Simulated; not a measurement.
Write a Python script for the program's Python interface that makes vertical and adiabatic energies of changing the electron count of FGaH2, SMILES [F][GaH2]. Use (for the species named): r2SCAN, def2-TZVP basis, multiplicity 1.

`fgah2.xyz`
```text
4

F    -0.48410   -0.55700    1.32410
Ga   -0.07590    0.41170   -0.20220
H    -0.93250   -0.53310   -1.22920
H     1.54800    0.61800    0.08710
```

`adiabatic.py`
```python
import itertools

import dft as az
from ase.data import atomic_numbers, covalent_radii
import numpy as np

BASIS_SET = 'def2-TZVP'
XC = 'r2scan'
NET_CHARGE = 1


def main() -> None:
    geometry = az.Crystal.molecule_from_extxyz('fgah2.xyz')

    model = (
        geometry.calculation()
        .basis(gaussian=BASIS_SET)
        .functional(XC)
    )
    symbols = [site.symbol for site in geometry.cartesian_sites]
    start = np.array([site.position_ang for site in geometry.cartesian_sites], dtype=float)
    rep = model.relax(force_tolerance=0.01, max_steps=100).run(threads=1, backend='cpu').report
    end = np.array(rep['positions_ang'])

    minimum = az.Crystal.molecule()
    for symbol, place in zip(symbols, end):
        minimum = minimum.atom(symbol, place.tolist())
    ion = (
        minimum.calculation()
        .basis(gaussian=BASIS_SET)
        .functional(XC)
        .charge(NET_CHARGE)
        .spin('collinear', total=1)
    )
    vertical = ion.run(threads=1, backend='cpu').report
    settled = ion.relax(force_tolerance=0.01, max_steps=80).run(threads=1, backend='cpu').report
    print(f'vertical ionisation energy   {vertical["free_energy_ev"] - rep["free_energy_ev"]:.3f} eV')
    print(f'adiabatic, no zero point     {settled["free_energy_ev"] - rep["free_energy_ev"]:.3f} eV')
    print(f'relaxation energy of the ion {vertical["free_energy_ev"] - settled["free_energy_ev"]:.3f} eV')
    ionised = np.array(settled['positions_ang'])
    radius = [covalent_radii[atomic_numbers[s]] for s in symbols]
    span = lambda where, i, j: np.linalg.norm(where[i] - where[j])
    bonded = [(i, j) for i, j in itertools.combinations(range(len(symbols)), 2) if min(span(end, i, j), span(ionised, i, j)) < 1.2 * (radius[i] + radius[j])]
    print('pair        before    after (A)')
    for i, j in bonded:
        print(f'{symbols[i]}{i}-{symbols[j]}{j}'.ljust(10), f'{span(end, i, j):8.4f} {span(ionised, i, j):8.4f}')
    for first, second in list(itertools.combinations(bonded, 2)):
        shared = set(first) & set(second)
        if shared and symbols[(j := shared.pop())] != 'H':
            i, k = sorted((set(first) | set(second)) - {j})
            u, v = ionised[i] - ionised[j], ionised[k] - ionised[j]
            angle = np.degrees(np.arccos(np.clip(u @ v / np.linalg.norm(u) / np.linalg.norm(v), -1, 1)))
            print(f'final angle {symbols[i]}{i}-{symbols[j]}{j}-{symbols[k]}{k}: {angle:.2f} deg')


if __name__ == '__main__':
    main()
```

```console
$ python adiabatic.py
vertical ionisation energy   11.362 eV
adiabatic, no zero point     10.958 eV
relaxation energy of the ion 0.404 eV
pair        before    after (A)
F0-Ga1       1.7579   1.6848
Ga1-H2       1.5491   1.5270
Ga1-H3       1.5491   1.8885
final angle F0-Ga1-H2: 161.86 deg
final angle F0-Ga1-H3: 95.80 deg
final angle H2-Ga1-H3: 102.34 deg
```

What to keep in mind:
- These settings explore the input space; basis and method may be short of convergence.
- The energies are electronic: no zero-point or thermal terms, and the basis set is short of its limit. The product may relax into another structure. The relaxation finds the nearest minimum, so the adiabatic value is an upper bound.
- Hardware and time: 2.3 min on 1 thread of Arm Neoverse V1 (shared host), peak memory 0.25 GiB.
